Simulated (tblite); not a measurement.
# C5H9AsBN: the cost of one run

Programs: tblite 0.8.0 and PySCF 2.14.0, with density-fitted response routines of our own. Each step states its level of theory. These are calculated values for one molecule in the gas phase, unless marked as measured. Atoms count from 0, in the outputs and in this text.

## (1) The molecule as given

17 atoms, charge 0, multiplicity 1; geometry from: force field or distance geometry start.

Bonds of the start (Å): C0–As1 1.95, As1–B2 2.08, B2–C3 1.56, C3–C4 1.46, C4–C5 1.20, C5–C6 1.44, C6–N7 1.17, C0–H8 1.12, C0–H9 1.11, C0–H10 1.11, As1–H11 1.58, As1–H12 1.55, B2–H13 1.21, B2–H14 1.21, C3–H15 1.09, C3–H16 1.14.

## (2) Geometry optimisation with GFN2-xTB

Job settings and geometry (Å):

```
{"job": {"kind": "relax", "xc": "GFN2-xTB", "basis": "xTB"}, "charge": 0, "multiplicity": 1}
C     -2.634800     1.103200     0.174900
As    -1.567400    -0.382100    -0.507000
B     -0.172200    -1.036100     0.891900
C      1.218300    -1.354000     0.251200
C      2.102300    -0.206100     0.424500
C      2.842500     0.738200     0.534400
C      3.747000     1.846800     0.680600
N      4.494500     2.739300     0.800600
H     -3.642700     1.059100    -0.307500
H     -2.789900     1.071500     1.277300
H     -2.190400     2.071300    -0.126800
H     -2.569100    -1.566400    -0.826700
H     -0.849500     0.087700    -1.796800
H     -0.643500    -2.064300     1.312300
H     -0.132800    -0.295400     1.845700
H      1.158200    -1.555500    -0.818500
H      1.622400    -2.245400     0.829300
```

Run with:

```sh
$ OMP_NUM_THREADS=1 python probes_run.py task.json out
```

One launch serves the whole session: the jobs run in the order shown.

**Question.** How long does this first job take on 1 thread of Arm Neoverse V1, shared host, and how much memory does it need?

About 1.5 s, with a peak of 0.17 GiB.
